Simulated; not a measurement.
# Pa: a line through a two-coordinate scan

Aim: follow the energy of Pa (I4/mmm, No. 139; 1 atom in the cell) along one coordinate, lattice constant c, with the other held at lattice constant a (and b) = 4.029 Å.

Program: an electronic-structure code. Level of theory: DFT PBE, scalar-relativistic, plane waves, PAW. These are calculated values, not measurements.

52 further runs of the same task are left out: 52 set aside as unsound or not needed.

### Step 1. The starting structure

It takes space group I4/mmm (No. 139, tetragonal). The conventional cell has a = 3.935 Å, b = 3.935 Å, c = 3.193 Å, α = 90.00°, β = 90.00°, γ = 90.00°. Pa (site symmetry 4/mmm) has 10 Pa at 3.19 to 3.21 Å as nearest neighbours.

Coordinates:

```cif
data_structure
_symmetry_space_group_name_H-M 'I4/mmm'
_symmetry_Int_Tables_number 139
_cell_length_a 3.9346
_cell_length_b 3.9346
_cell_length_c 3.1926
_cell_angle_alpha 90.000
_cell_angle_beta 90.000
_cell_angle_gamma 90.000
_cell_volume 49.43
loop_
_atom_site_label
_atom_site_type_symbol
_atom_site_symmetry_multiplicity
_atom_site_Wyckoff_symbol
_atom_site_fract_x
_atom_site_fract_y
_atom_site_fract_z
_atom_site_occupancy
Pa1 Pa 2 a 0.00000 0.00000 0.00000 1
```

It is the result of an earlier relaxation at this level (volume 24.71 Å³/atom; gap on the mesh: none (metal)).

### Step 2. The scan

The energy is mapped over the lattice constants a and c of the conventional cell.

First coordinate, lattice constant a (and b): 11 values from 3.817 to 4.053 Å. Second coordinate, lattice constant c: 11 values from 3.033 to 3.352 Å.

Nothing else is relaxed (symmetry fixes all fractional coordinates). Energies count from the relaxed crystal. Points are written as (first, second).

### Step 3. Point (4.029 Å, 3.033 Å)

The input, input.yaml:

```yaml
crystal:
  lattice:
    - [-2.01455, 2.01455, 1.51645]
    - [2.01455, -2.01455, 1.51645]
    - [2.01455, 2.01455, -1.51645]
  atoms:
    - { symbol: Pa, position: [0.0, 0.0, 0.0] }
basis:
  ecutwfc: 420
kpoints:
  mp_grid: { grid: [18, 18, 18] }
hamiltonian:
  xc: pbe
scf:
  occupations: { method: gaussian, width: 0.15 }
output:
  forces: true
  stress: true
  eigenvalues: true
```

Launch:

```
$ dft run input.yaml --threads 2 --pin off --max-ram 5120MiB --backend cpu --events-out ev --progress --plain --runs-dir out
```

The log of the run, cut to the lines that bear on the results:

```text
Warning: RAYON_NUM_THREADS=2 ignored (pool sized by the plan → 2); use --threads N
band count auto-derived: 16 (N_el = 13.0; filled up to band 7; 11 by the electrons, moments and atoms)
[...]
Pseudopotentials: kind: paw
Pseudopotential: Pa, paw, valence charge 13, recommended cutoff 420 eV (normal), Pa.paw
Functional definition: PBE
[...]
Crystal: 1 atoms, lattice volume = 24.618 Å³
Basis set: ecut = 420 eV, 489 PW (Γ), exchange–correlation on 48×48×48 points (8 copies of the dense FFT grid, shifted against one another)
Bands: 16, of which v1, the nominal top of the filled ones, is band 7 counted from 1 (6 counted from 0)
Symmetry: 16 space group operations
Space group: I4/mmm (ITA 139), of the structure as read, at distance tolerance 2.9e-5 Å
k-points: 480 of 5832
[...]
SCF iter   1: F=—  HF=-13647.765654 eV  |F-HF|=—  |Δ(HF+E_count)|=         —  Δρ=1.39e-2  dr2=2.73e-2  ethr=1.77e-3  ⟨swp⟩=5.4  Hψ=42782  notcnv=0
[...]
SCF iter   6: F=-13647.766946 eV  HF=-13647.766946 eV  |F-HF|=1.11e-9  |Δ(HF+E_count)|=   2.06e-8  Δρ=4.10e-6  dr2=1.62e-9  ethr=7.69e-10  ⟨swp⟩=8.1  Hψ=34275  notcnv=0
[...]
SCF converged after 6 iterations
Free energy (F): -13647.766946 eV
[...]
E sigma→0 (E₀):  -13647.752289 eV
Entropy (-TS):   -0.029314 eV (-29.314 meV/atom)
Fermi energy:    20.297218 eV
[...]
--- Forces (eV/Å), atoms counted from 1 ---
  atom   1  Pa     0.00000000     0.00000000     0.00000000
[...]
--- Stress (GPa, compression-positive) ---
       -3.574912      -0.000000      -0.000000
       -0.000000      -3.574912       0.000000
       -0.000000      -0.000000      10.922851
  P = ⅓ Tr σ = 1.2577 GPa (12.577 kbar)
--- Band table (eV; the first three rows and the last of 480) ---
  k-point 0: bands = ["-21.5970", "3.6808", "3.6808", "4.7103", "15.8046", "19.5265", "19.9237", "19.9237", "21.3363", "22.0449", "22.0584", "22.0584", "23.2157", "23.4239", "24.7154", "24.7154"]
[...]
```

Wall time 3.5 s (2 threads of Arm Neoverse V2, shared host); peak memory 0.45 GiB.

On the map this point reads 56.5 meV/atom.

### Step 4. Point (4.029 Å, 3.065 Å)

input.yaml, as its differences from that of step 3:

```diff
@@ -2,5 +2,5 @@
   lattice:
-    - [-2.01455, 2.01455, 1.51645]
-    - [2.01455, -2.01455, 1.51645]
-    - [2.01455, 2.01455, -1.51645]
+    - [-2.01455, 2.01455, 1.53245]
+    - [2.01455, -2.01455, 1.53245]
+    - [2.01455, 2.01455, -1.53245]
   atoms:
```

Launch:

```
$ dft run input.yaml --threads 2 --pin off --max-ram 5120MiB --backend cpu --events-out ev --progress --plain --runs-dir out
```

The log of the run, cut to the lines that bear on the results:

```text
[...]
SCF converged after 6 iterations
Free energy (F): -13647.782348 eV
[...]
E sigma→0 (E₀):  -13647.767304 eV
Entropy (-TS):   -0.030088 eV (-30.088 meV/atom)
Fermi energy:    20.081259 eV
[...]
--- Forces (eV/Å), atoms counted from 1 ---
  atom   1  Pa     0.00000000     0.00000000    -0.00000000
[...]
--- Stress (GPa, compression-positive) ---
       -3.925130       0.000000       0.000000
        0.000000      -3.925130       0.000000
        0.000000       0.000000       8.140227
  P = ⅓ Tr σ = 0.0967 GPa (0.967 kbar)
--- Band table (eV; the first three rows and the last of 480) ---
  k-point 0: bands = ["-21.8120", "3.4338", "3.4338", "4.3611", "15.5567", "19.3944", "19.7190", "19.7190", "21.0560", "21.8257", "21.8257", "21.9291", "22.9486", "23.1208", "24.3081", "24.3081"]
[...]
```

Run time: 3.5 s. Hardware: 2 threads of Arm Neoverse V2, shared host; peak memory 0.44 GiB.

That is 41.1 meV/atom from the zero.

### Step 5. Changing settings: ecutwfc left out

input.yaml, as its differences from that of step 4:

```diff
@@ -7,4 +7,2 @@
     - { symbol: Pa, position: [0.0, 0.0, 0.0] }
-basis:
-  ecutwfc: 420
 kpoints:
@@ -17,3 +15,3 @@
   forces: true
+  eigenvalues: true
   stress: true
-  eigenvalues: true
```

Launch:

```
$ dft run input.yaml --threads 2 --pin off --max-ram 5120MiB --backend cpu --events-out ev --progress --plain --runs-dir out
```

The log of the run, cut to the lines that bear on the results:

```text
Warning: RAYON_NUM_THREADS=2 ignored (pool sized by the plan → 2); use --threads N
band count auto-derived: 16 (N_el = 13.0; filled up to band 7; 11 by the electrons, moments and atoms)
[...]
[... 3 set-up lines as earlier in the session ...]
[...]
Crystal: 1 atoms, lattice volume = 24.877 Å³
Basis set: ecut = 420 eV, 489 PW (Γ), exchange–correlation on 48×48×48 points (8 copies of the dense FFT grid, shifted against one another)
Bands: 16, of which v1, the nominal top of the filled ones, is band 7 counted from 1 (6 counted from 0)
[... 2 set-up lines as earlier in the session ...]
k-points: 480 of 5832
[...]
SCF iter   1: F=—  HF=-13647.779376 eV  |F-HF|=—  |Δ(HF+E_count)|=         —  Δρ=1.31e-2  dr2=2.15e-2  ethr=1.77e-3  ⟨swp⟩=5.4  Hψ=42663  notcnv=0
[...]
SCF iter   6: F=-13647.782348 eV  HF=-13647.782348 eV  |F-HF|=4.87e-10  |Δ(HF+E_count)|=   3.74e-8  Δρ=4.04e-6  dr2=1.90e-9  ethr=7.69e-10  ⟨swp⟩=8.0  Hψ=34267  notcnv=0
[...]
SCF converged after 6 iterations
Free energy (F): -13647.782348 eV
[...]
E sigma→0 (E₀):  -13647.767304 eV
Entropy (-TS):   -0.030088 eV (-30.088 meV/atom)
Fermi energy:    20.081259 eV
[...]
--- Forces (eV/Å), atoms counted from 1 ---
  atom   1  Pa     0.00000000     0.00000000    -0.00000000
[...]
--- Stress (GPa, compression-positive) ---
       -3.925130       0.000000       0.000000
        0.000000      -3.925130       0.000000
        0.000000       0.000000       8.140227
  P = ⅓ Tr σ = 0.0967 GPa (0.967 kbar)
--- Band table (eV; the first three rows and the last of 480) ---
  k-point 0: bands = ["-21.8120", "3.4338", "3.4338", "4.3611", "15.5567", "19.3944", "19.7190", "19.7190", "21.0560", "21.8257", "21.8257", "21.9291", "22.9486", "23.1208", "24.3081", "24.3081"]
[...]
```

Wall time 3.5 s (2 threads of Arm Neoverse V2, shared host); peak memory 0.45 GiB.

| run | ending | energy change | pressure (GPa) | gap (eV) | force (eV/Å) | cycles | time |
| --- | --- | --- | --- | --- | --- | --- | --- |
| step 4 | converged | 0 | 0.1 | 0.00 | 0.00 | 6 | 3.5 s |
| variant | converged | 0.0 meV/atom | 0.1 | 0.00 | 0.00 | 6 | 3.5 s |

The changed keys (ecutwfc) make no visible difference here (energy 0.0 meV/atom).

### Step 6. Grid point (4.029 Å, 3.097 Å)

The input, input.yaml:

```yaml
crystal:
  lattice:
    - [-2.01455, 2.01455, 1.5484]
    - [2.01455, -2.01455, 1.5484]
    - [2.01455, 2.01455, -1.5484]
  atoms:
    - { symbol: Pa, position: [0.0, 0.0, 0.0] }
basis:
  ecutwfc: 420
kpoints:
  mp_grid: { grid: [18, 18, 18] }
hamiltonian:
  xc: pbe
scf:
  occupations: { method: gaussian, width: 0.15 }
output:
  forces: true
  stress: true
  eigenvalues: true
  write_density: true
  write_potential: true
  elf: true
  volumetric_format: npy
```

Launch:

```
$ dft run input.yaml --threads 2 --pin off --max-ram 5120MiB --backend cpu --events-out ev --progress --plain --runs-dir out
```

The log of the run, cut to the lines that bear on the results:

```text
Warning: RAYON_NUM_THREADS=2 ignored (pool sized by the plan → 2); use --threads N
band count auto-derived: 16 (N_el = 13.0; filled up to band 7; 11 by the electrons, moments and atoms)
[...]
[... 3 set-up lines as earlier in the session ...]
[...]
Crystal: 1 atoms, lattice volume = 25.136 Å³
Basis set: ecut = 420 eV, 497 PW (Γ), exchange–correlation on 48×48×48 points (8 copies of the dense FFT grid, shifted against one another)
Bands: 16, of which v1, the nominal top of the filled ones, is band 7 counted from 1 (6 counted from 0)
[... 2 set-up lines as earlier in the session ...]
k-points: 480 of 5832
[...]
SCF iter   1: F=—  HF=-13647.789152 eV  |F-HF|=—  |Δ(HF+E_count)|=         —  Δρ=1.24e-2  dr2=1.70e-2  ethr=1.77e-3  ⟨swp⟩=5.4  Hψ=42648  notcnv=0
[...]
SCF iter   6: F=-13647.793475 eV  HF=-13647.793475 eV  |F-HF|=4.24e-10  |Δ(HF+E_count)|=   5.13e-8  Δρ=4.31e-6  dr2=2.66e-9  ethr=7.69e-10  ⟨swp⟩=11.9  Hψ=45637  notcnv=0
[...]
SCF converged after 6 iterations
Free energy (F): -13647.793475 eV
[...]
E sigma→0 (E₀):  -13647.778310 eV
Entropy (-TS):   -0.030331 eV (-30.331 meV/atom)
Fermi energy:    19.867517 eV
[...]
--- Forces (eV/Å), atoms counted from 1 ---
  atom   1  Pa     0.00000000    -0.00000000    -0.00000000
[...]
--- Stress (GPa, compression-positive) ---
       -4.270978      -0.000000       0.000000
       -0.000000      -4.270978       0.000000
        0.000000       0.000000       5.664760
  P = ⅓ Tr σ = -0.9591 GPa (-9.591 kbar)
--- Band table (eV; the first three rows and the last of 480) ---
  k-point 0: bands = ["-22.0248", "3.1894", "3.1894", "4.0256", "15.3150", "19.2648", "19.5186", "19.5186", "20.7824", "21.5967", "21.5967", "21.8200", "22.6870", "22.8261", "23.9150", "23.9150"]
[...]
```

Run time: 4.8 s. Hardware: 2 threads of Arm Neoverse V2, shared host; peak memory 0.46 GiB.

The maps below are laid out on this run's own conventional cell (a, b, c = 4.029, 4.029, 3.097 Å).

Density in a lattice plane of the grid's cell (edges 4.03 and 3.10 Å, at 0.000 of the third edge), which holds Pa.

Ten even steps from '0' (0.14 e/Å³) to '9' (2.19 e/Å³):
```
998875310000000001357889
888864210000000001246888
888753100000000000135788
666532100000000000123566
433221000000000000012233
111110000000000000001111
000000000000000000000000
000000000000000000000000
000000000000000000000000
111110000000000000001111
433221000000000000012233
666532100000000000123566
888753100000000000135788
888864210000000001246888
998875310000000001357889
999875310000000001357899
```
Columns run along the first of these edges and rows up along the second, over one cell in 24 and 16 even steps from the bottom left corner. Atoms in the plane (fractional): Pa at (0.00, 0.00).

ELF in the same plane.

Ten even steps from ' ' (0.00) to '@' (0.74):
```
    ::**%%@@##++--::--======--::--++##@@%%**::  
..--**%%@@%%**==--::--======--::--==**%%@@%%**--
**##@@@@@@%%++--::::--======--::::--++%%@@@@@@##
%%%%@@@@%%**==--------======--------==**%%@@@@%%
########**++==----==============----==++**######
================================================
::::::--====++++++++++++==++++++++++++====--::::
..::::--==++++****++++++==++++++****++++==--::::
::::::--====++++++++++++==++++++++++++====--::::
================================================
########**++==----==============----==++**######
%%%%@@@@%%**==--------======--------==**%%@@@@%%
**##@@@@@@%%++--::::--======--::::--++%%@@@@@@##
..--**%%@@%%**==--::--======--::--==**%%@@%%**--
    ::**%%@@##++--::--======--::--++##@@%%**::  
    ..++%%@@%%++--::--======--::--++%%@@%%++..  
```
Columns run along the first of these edges and rows up along the second, over one cell in 24 and 16 even steps from the bottom left corner. Atoms in the plane (fractional): Pa at (0.00, 0.00).

Both are smooth fields of the valence electrons: close to the nuclei they are not physical.

Outside the cores ELF peaks at 0.46 between the atoms, 2.0 Å from Pa.

That is 30.0 meV/atom from the zero.

### Step 7. Grid point (4.029 Å, 3.129 Å)

The input, input.yaml:

```yaml
crystal:
  lattice:
    - [-2.01455, 2.01455, 1.56435]
    - [2.01455, -2.01455, 1.56435]
    - [2.01455, 2.01455, -1.56435]
  atoms:
    - { symbol: Pa, position: [0.0, 0.0, 0.0] }
basis:
  ecutwfc: 420
kpoints:
  mp_grid: { grid: [18, 18, 18] }
hamiltonian:
  xc: pbe
scf:
  occupations: { method: gaussian, width: 0.15 }
output:
  forces: true
  stress: true
  eigenvalues: true
```

Launch:

```
$ dft run input.yaml --threads 2 --pin off --max-ram 5120MiB --backend cpu --events-out ev --progress --plain --runs-dir out
```

The log of the run, cut to the lines that bear on the results:

```text
Warning: RAYON_NUM_THREADS=2 ignored (pool sized by the plan → 2); use --threads N
band count auto-derived: 16 (N_el = 13.0; filled up to band 7; 11 by the electrons, moments and atoms)
[...]
[... 3 set-up lines as earlier in the session ...]
[...]
Crystal: 1 atoms, lattice volume = 25.395 Å³
Basis set: ecut = 420 eV, 497 PW (Γ), exchange–correlation on 48×48×48 points (8 copies of the dense FFT grid, shifted against one another)
Bands: 16, of which v1, the nominal top of the filled ones, is band 7 counted from 1 (6 counted from 0)
[... 2 set-up lines as earlier in the session ...]
k-points: 480 of 5832
[...]
SCF iter   1: F=—  HF=-13647.795350 eV  |F-HF|=—  |Δ(HF+E_count)|=         —  Δρ=1.18e-2  dr2=1.36e-2  ethr=1.77e-3  ⟨swp⟩=5.5  Hψ=42414  notcnv=0
[...]
SCF iter   6: F=-13647.800732 eV  HF=-13647.800732 eV  |F-HF|=1.57e-9  |Δ(HF+E_count)|=   5.12e-8  Δρ=4.62e-6  dr2=3.57e-9  ethr=7.69e-10  ⟨swp⟩=7.9  Hψ=34038  notcnv=0
[...]
SCF converged after 6 iterations
Free energy (F): -13647.800732 eV
[...]
E sigma→0 (E₀):  -13647.785692 eV
Entropy (-TS):   -0.030080 eV (-30.080 meV/atom)
Fermi energy:    19.656688 eV
[...]
--- Forces (eV/Å), atoms counted from 1 ---
  atom   1  Pa    -0.00000000     0.00000000    -0.00000000
[...]
--- Stress (GPa, compression-positive) ---
       -4.589409       0.000000       0.000000
        0.000000      -4.589409       0.000000
        0.000000      -0.000000       3.327569
  P = ⅓ Tr σ = -1.9504 GPa (-19.504 kbar)
--- Band table (eV; the first three rows and the last of 480) ---
  k-point 0: bands = ["-22.2357", "2.9471", "2.9471", "3.7011", "15.0788", "19.1374", "19.3216", "19.3216", "20.5148", "21.3713", "21.3713", "21.7152", "22.4302", "22.5383", "23.5342", "23.5342"]
[...]
```

It took 3.6 s on 2 threads of Arm Neoverse V2, shared host; peak memory 0.45 GiB.

On the map this point reads 22.7 meV/atom.

### Step 8. Point (4.029 Å, 3.161 Å)

input.yaml, as its differences from that of step 7:

```diff
@@ -2,5 +2,5 @@
   lattice:
-    - [-2.01455, 2.01455, 1.56435]
-    - [2.01455, -2.01455, 1.56435]
-    - [2.01455, 2.01455, -1.56435]
+    - [-2.01455, 2.01455, 1.5803]
+    - [2.01455, -2.01455, 1.5803]
+    - [2.01455, 2.01455, -1.5803]
   atoms:
```

Launch:

```
$ dft run input.yaml --threads 2 --pin off --max-ram 5120MiB --backend cpu --events-out ev --progress --plain --runs-dir out
```

The log of the run, cut to the lines that bear on the results:

```text
[...]
SCF converged after 6 iterations
Free energy (F): -13647.804267 eV
[...]
E sigma→0 (E₀):  -13647.789414 eV
Entropy (-TS):   -0.029706 eV (-29.706 meV/atom)
Fermi energy:    19.449719 eV
[...]
--- Forces (eV/Å), atoms counted from 1 ---
  atom   1  Pa     0.00000000    -0.00000000     0.00000000
[...]
--- Stress (GPa, compression-positive) ---
       -4.870056       0.000000       0.000000
        0.000000      -4.870056       0.000000
        0.000000       0.000000       1.059746
  P = ⅓ Tr σ = -2.8935 GPa (-28.935 kbar)
--- Band table (eV; the first three rows and the last of 480) ---
  k-point 0: bands = ["-22.4444", "2.7076", "2.7076", "3.3869", "14.8482", "19.0123", "19.1281", "19.1281", "20.2534", "21.1498", "21.1498", "21.6137", "22.1784", "22.2571", "23.1652", "23.1652"]
[...]
```

It took 3.5 s on 2 threads of Arm Neoverse V2, shared host; peak memory 0.45 GiB.

That is 19.2 meV/atom from the zero.

### Step 9. Grid point (4.029 Å, 3.193 Å)

input.yaml, as its differences from that of step 8:

```diff
@@ -2,5 +2,5 @@
   lattice:
-    - [-2.01455, 2.01455, 1.5803]
-    - [2.01455, -2.01455, 1.5803]
-    - [2.01455, 2.01455, -1.5803]
+    - [-2.01455, 2.01455, 1.5962774548]
+    - [2.01455, -2.01455, 1.5962774548]
+    - [2.01455, 2.01455, -1.5962774548]
   atoms:
```

Launch:

```
$ dft run input.yaml --threads 2 --pin off --max-ram 5120MiB --backend cpu --events-out ev --progress --plain --runs-dir out
```

The log of the run, cut to the lines that bear on the results:

```text
Warning: RAYON_NUM_THREADS=2 ignored (pool sized by the plan → 2); use --threads N
band count auto-derived: 16 (N_el = 13.0; filled up to band 7; 11 by the electrons, moments and atoms)
[...]
[... 3 set-up lines as earlier in the session ...]
[...]
Crystal: 1 atoms, lattice volume = 25.913 Å³
Basis set: ecut = 420 eV, 513 PW (Γ), exchange–correlation on 48×48×48 points (8 copies of the dense FFT grid, shifted against one another)
Bands: 16, of which v1, the nominal top of the filled ones, is band 7 counted from 1 (6 counted from 0)
[... 1 set-up line as earlier in the session ...]
Space group: I4/mmm (ITA 139), of the structure as read, at distance tolerance 3.0e-5 Å
k-points: 480 of 5832
[...]
SCF iter   1: F=—  HF=-13647.797448 eV  |F-HF|=—  |Δ(HF+E_count)|=         —  Δρ=1.10e-2  dr2=9.39e-3  ethr=1.77e-3  ⟨swp⟩=5.5  Hψ=42116  notcnv=0
[...]
SCF iter   6: F=-13647.804208 eV  HF=-13647.804208 eV  |F-HF|=2.93e-9  |Δ(HF+E_count)|=   3.82e-9  Δρ=6.40e-6  dr2=6.73e-9  ethr=7.69e-10  ⟨swp⟩=7.7  Hψ=29762  notcnv=0
[...]
SCF converged after 6 iterations
Free energy (F): -13647.804208 eV
[...]
E sigma→0 (E₀):  -13647.789485 eV
Entropy (-TS):   -0.029447 eV (-29.447 meV/atom)
Fermi energy:    19.246233 eV
[...]
--- Forces (eV/Å), atoms counted from 1 ---
  atom   1  Pa     0.00000000     0.00000000     0.00000000
[...]
--- Stress (GPa, compression-positive) ---
       -5.122189       0.000000      -0.000000
        0.000000      -5.122189      -0.000000
       -0.000000       0.000000      -1.114475
  P = ⅓ Tr σ = -3.7863 GPa (-37.863 kbar)
--- Band table (eV; the first three rows and the last of 480) ---
  k-point 0: bands = ["-22.6510", "2.4707", "2.4707", "3.0819", "14.6227", "18.8892", "18.9377", "18.9377", "19.9978", "20.9320", "20.9320", "21.5148", "21.9313", "21.9819", "22.8069", "22.8069"]
[...]
```

Wall time 3.6 s (2 threads of Arm Neoverse V2, shared host); peak memory 0.45 GiB.

On the map this point reads 19.2 meV/atom.

### Step 10. The run at (4.029 Å, 3.224 Å)

input.yaml, as its differences from that of step 9:

```diff
@@ -2,5 +2,5 @@
   lattice:
-    - [-2.01455, 2.01455, 1.5962774548]
-    - [2.01455, -2.01455, 1.5962774548]
-    - [2.01455, 2.01455, -1.5962774548]
+    - [-2.01455, 2.01455, 1.61225]
+    - [2.01455, -2.01455, 1.61225]
+    - [2.01455, 2.01455, -1.61225]
   atoms:
```

Launch:

```
$ dft run input.yaml --threads 2 --pin off --max-ram 5120MiB --backend cpu --events-out ev --progress --plain --runs-dir out
```

The log of the run, cut to the lines that bear on the results:

```text
[...]
SCF converged after 6 iterations
Free energy (F): -13647.800734 eV
[...]
E sigma→0 (E₀):  -13647.786098 eV
Entropy (-TS):   -0.029272 eV (-29.272 meV/atom)
Fermi energy:    19.046336 eV
[...]
--- Forces (eV/Å), atoms counted from 1 ---
  atom   1  Pa     0.00000000     0.00000000     0.00000000
[...]
--- Stress (GPa, compression-positive) ---
       -5.356996       0.000000       0.000000
        0.000000      -5.356996       0.000000
       -0.000000      -0.000000      -3.157876
  P = ⅓ Tr σ = -4.6240 GPa (-46.240 kbar)
--- Band table (eV; the first three rows and the last of 480) ---
  k-point 0: bands = ["-22.8550", "2.2367", "2.2367", "2.7864", "14.4026", "18.7508", "18.7508", "18.7684", "19.7481", "20.7182", "20.7182", "21.4185", "21.6891", "21.7130", "22.4597", "22.4597"]
[...]
```

Wall time 3.5 s (2 threads of Arm Neoverse V2, shared host); peak memory 0.46 GiB.

On the map this point reads 22.7 meV/atom.

### Step 11. Grid point (4.029 Å, 3.256 Å)

input.yaml, as its differences from that of step 10:

```diff
@@ -2,5 +2,5 @@
   lattice:
-    - [-2.01455, 2.01455, 1.61225]
-    - [2.01455, -2.01455, 1.61225]
-    - [2.01455, 2.01455, -1.61225]
+    - [-2.01455, 2.01455, 1.6282]
+    - [2.01455, -2.01455, 1.6282]
+    - [2.01455, 2.01455, -1.6282]
   atoms:
```

Launch:

```
$ dft run input.yaml --threads 2 --pin off --max-ram 5120MiB --backend cpu --events-out ev --progress --plain --runs-dir out
```

The log of the run, cut to the lines that bear on the results:

```text
[...]
SCF converged after 6 iterations
Free energy (F): -13647.794071 eV
[...]
E sigma→0 (E₀):  -13647.779497 eV
Entropy (-TS):   -0.029148 eV (-29.148 meV/atom)
Fermi energy:    18.850186 eV
[...]
--- Forces (eV/Å), atoms counted from 1 ---
  atom   1  Pa     0.00000000     0.00000000     0.00000000
[...]
--- Stress (GPa, compression-positive) ---
       -5.579472       0.000000      -0.000000
        0.000000      -5.579472       0.000000
        0.000000       0.000000      -5.067917
  P = ⅓ Tr σ = -5.4090 GPa (-54.090 kbar)
--- Band table (eV; the first three rows and the last of 480) ---
  k-point 0: bands = ["-23.0561", "2.0062", "2.0062", "2.5001", "14.1880", "18.5677", "18.5677", "18.6500", "19.5045", "20.5085", "20.5085", "21.3244", "21.4504", "21.4520", "22.1235", "22.1235"]
[...]
```

Wall time 3.7 s (2 threads of Arm Neoverse V2, shared host); peak memory 0.46 GiB.

Energy on the map's scale: 29.4 meV/atom.

(Continued in part 2 of 2.)
